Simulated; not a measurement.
# TaNbS4: one candidate structure, part 2 of 2

Where does TaNbS4 go from the start given, MgInCu4 type (F-43m, No. 216)?

DFT PBE, scalar-relativistic, plane waves, PAW. The steps go on from the part before.

### 4 Relaxing cell and atoms


Contents of input.yaml:

```yaml
crystal:
  lattice:
    - [0.0, 3.6107884884, 3.6107884884]
    - [3.6107884884, 0.0, 3.6107884884]
    - [3.6107884884, 3.6107884884, 0.0]
  atoms:
    - { symbol: Ta, position: [0.0, 0.0, 0.0] }
    - { symbol: Nb, position: [0.25, 0.25, 0.25] }
    - { symbol: S, position: [0.1248224882, 0.6250591706, 0.6250591706] }
    - { symbol: S, position: [0.6250591706, 0.6250591706, 0.6250591706] }
    - { symbol: S, position: [0.6250591706, 0.1248224882, 0.6250591706] }
    - { symbol: S, position: [0.6250591706, 0.6250591706, 0.1248224882] }
basis:
  ecutwfc: 420
kpoints:
  mp_grid: { grid: [10, 10, 10] }
hamiltonian:
  xc: pbe
scf:
  occupations: { method: gaussian, width: 0.1 }
output:
  forces: true
  stress: true
  eigenvalues: true
  write_density: true
  write_potential: true
  elf: true
  volumetric_format: npy
relax:
  adjacent_minimum: "off"
  f_tol: 0.01
  max_steps: 80
  cell: { stress_tol: 0.05 }
```

On the command line:

```console
$ dft run input.yaml --threads 1 --pin off --max-ram 2560MiB --backend cpu --events-out ev --progress --plain --runs-dir out
```

Standard output, cut to the lines that bear on the results:

```text
Warning: RAYON_NUM_THREADS=1 ignored (pool sized by the plan → 1); use --threads N
[...]
Pseudopotentials: kind: paw
Pseudopotential: Ta, paw, valence charge 13, recommended cutoff 420 eV (normal), Ta.paw
Pseudopotential: Nb, paw, valence charge 13, recommended cutoff 420 eV (normal), Nb.paw
Pseudopotential: S, paw, valence charge 6, recommended cutoff 420 eV (normal), S.paw
Functional definition: PBE
[...]
Crystal: 6 atoms, lattice volume = 94.153 Å³
Basis set: ecut = 420 eV, 1837 PW (Γ), exchange–correlation on 72×72×72 points (8 copies of the dense FFT grid, shifted against one another)
Bands: 31, of which v1, the nominal top of the filled ones, is band 25 counted from 1 (24 counted from 0)
Symmetry: 24 space group operations
Space group: F-43m (ITA 216), of the structure as read, at distance tolerance 4.5e-5 Å
k-points: 47 of 1000 (time reversal used)
[...]
--- Band table (eV; the first three rows and the last of 47) ---
[...]
--- Relaxed structure (2 steps of the walk, 2 accepted, 1 SCFs on fresh bases) ---
  F+E_penalty+E_count = -18086.95374612 eV   max|allowed force component| = 3.127e-3 eV/Å   (the final SCF, on the basis selected at the relaxed cell)
  cell:  # Å, volume = 93.7224 Å³
    - [2.547686016447788e-35, 3.60526974192604, 3.60526974192604]
    - [3.60526974192604, -2.6241165969412285e-33, 3.60526974192604]
    - [3.60526974192604, 3.60526974192604, -3.872482745000648e-33]
  atoms:
    - { symbol: Ta, position: [1.2511142833575983e-21, 6.753920342084535e-34, -3.753342850074128e-21] }
    - { symbol: Nb, position: [0.24999999999999997, 0.24999999999999997, 0.24999999999999997] }
    - { symbol: S, position: [0.12473725175546757, 0.6250875827481774, 0.6250875827481774] }
    - { symbol: S, position: [0.6250875827481774, 0.6250875827481774, 0.6250875827481774] }
    - { symbol: S, position: [0.6250875827481774, 0.12473725175546757, 0.6250875827481774] }
    - { symbol: S, position: [0.6250875827481774, 0.6250875827481774, 0.12473725175546757] }
```

It took 43 s on 1 thread of Arm Neoverse V2, shared host; peak memory 0.41 GiB.

The steps of the relaxation:

```csv
step,E - E(step 1) (eV/cell),largest force component (eV/Å),pressure (GPa),volume (Å³)
1,0.0000,0.0079,-0.47,94.15
2,-0.0007,0.0031,0.02,93.72
3,-0.0006,0.0031,0.02,93.72
```

Step 1 is the start. Step 3 repeats the geometry before it on a plane-wave basis chosen anew for that cell, so its energy need not be comparable with the rows above.

Lengths and angles in the start's conventional setting:

|  | before | after | change |
| --- | --- | --- | --- |
| a (Å) | 7.222 | 7.211 | -0.2 % |
| b (Å) | 7.222 | 7.211 | -0.2 % |
| c (Å) | 7.222 | 7.211 | -0.2 % |
| volume (Å³/atom) | 15.69 | 15.62 | -0.5 % |
| shortest distance (Å) | 2.552 | 2.548 | -0.2 % |
| space group (0.01 Å) | F-43m | F-43m | same |

Forces and stress were held to the start's 24 operations: a distortion of lower symmetry was not tested.

Axes a, b and c in the maps are those of this run's conventional cell (a, b, c = 7.211, 7.211, 7.211 Å).

Density in a lattice plane of the grid's cell (edges 7.21 and 7.21 Å, at 0.125 of the third edge), which holds S.

Ten even steps from ' ' (0.16 e/Å³) to '@' (1.08 e/Å³):
```
**==::..          ......--##@@@@@@##--      ..==
::......              ..==@@##--##@@++..      ..
      ......::..      ..==@@##--##@@==..        
      ..::==**==..      --##@@@@@@##--........  
..      --**@@**--      ..::==++==--::--==++==::
--      ..==**==::..        ........--##@@@@@@##
==..      ..::......              ..==@@##--##@@
==..              ......::..      ..++@@##--##@@
--......          ..::==**==..      --##@@@@@@##
::--==++==::..    ..--##@@##--..    ..::==++==--
--##@@@@@@##--      ..==**==::..          ......
==@@##--##@@++..      ..::......              ..
==@@##--##@@==..              ......::..      ..
--##@@@@@@##--........        ..::==**==..      
..::==++==--::--==++==::..      --**@@**--      
    ........--##@@@@@@##--      ..==**==::..    
          ..==@@##--##@@==..      ..::......    
::..      ..++@@##--##@@==..              ......
**==..      --##@@@@@@##--......          ..::==
@@##--..    ..::==++==--::--==++==::..    ..--##
```
Columns run along the first of these edges and rows up along the second, over one cell in 24 and 20 even steps from the bottom left corner. Atoms in the plane (fractional): S at (0.13, 0.37), S at (0.63, 0.87), S at (0.37, 0.13), S at (0.87, 0.63).

ELF in the same plane.

Ten even steps from ' ' (0.10) to '@' (0.83):
```
::::::--==::::::----::::++@@@@%%@@@@%%--..    ::
..::==++++::..        --%%@@--  --@@@@==        
..--++++--::..        ==@@@@--  --@@%%--        
::----::::::--::..    --%%@@@@%%@@@@++::::----::
==::......--==--......::==##@@@@%%++--++%%@@@@##
%%--    ..::--::::::----::::----::::++@@@@%%@@@@
@@==        ..::--++++--..        --%%@@--  --@@
%%--        ..::++++==::..        ==@@@@--  --@@
++::::----::::::==--::::::::    ..--%%@@@@%%@@@@
--++%%@@@@##==::......------......::==##@@@@%%++
++@@@@%%@@@@%%--..    ::::::::--==::::::----::::
%%@@--  --@@@@==        ..::==++++::..        --
@@@@--  --@@%%--        ..--++++--::..        ==
%%@@@@%%@@@@++::::----::::----::::::--::..    --
==##@@@@%%++--++%%@@@@##==::......--==--......::
::::----::::++@@@@%%@@@@%%--    ..::--::::::----
..        --%%@@--  --@@@@==        ..::--++++--
..        ==@@@@--  --@@%%--        ..::++++==::
::::    ..--%%@@@@%%@@@@++::::----::::::==--::::
----......::==##@@@@%%++--++%%@@@@##==::......--
```
Columns run along the first of these edges and rows up along the second, over one cell in 24 and 20 even steps from the bottom left corner. Atoms in the plane (fractional): S at (0.13, 0.37), S at (0.63, 0.87), S at (0.37, 0.13), S at (0.87, 0.63).

Both are smooth fields of the valence electrons: close to the nuclei they are not physical.

The highest ELF values outside the cores: 0.84 beside S, off the lines to its neighbours, 0.8 Å from S; 0.84 in the shell around S, 0.8 Å from S; 0.57 on the Ta–Nb line, 1.5 Å from Ta.

### 5 Results

What follows sums up all 2 parts. Changes of volume or cell count from the first structure of part 1.

Formation energies count from the elements, computed with the same settings in runs not shown here.

```
                          quantity                                                                      value
               cell (conventional)  a = 7.211 Å, b = 7.211 Å, c = 7.211 Å, α = 90.00°, β = 90.00°, γ = 90.00°
                       space group                                                            F-43m (No. 216)
                            volume                                                              15.62 Å³/atom
                   gap on the mesh                                                               none (metal)
formation energy from the elements                                                             +0.972 eV/atom
```

**Reading.** The space group stayed F-43m, and from the first guess the volume went from 18.37 to 15.62 Å³/atom. The formation energy of +0.97 eV/atom is positive, so the elements lie lower than this structure; another structure of the compound can lie lower. The runs treat Ta without spin-orbit coupling.
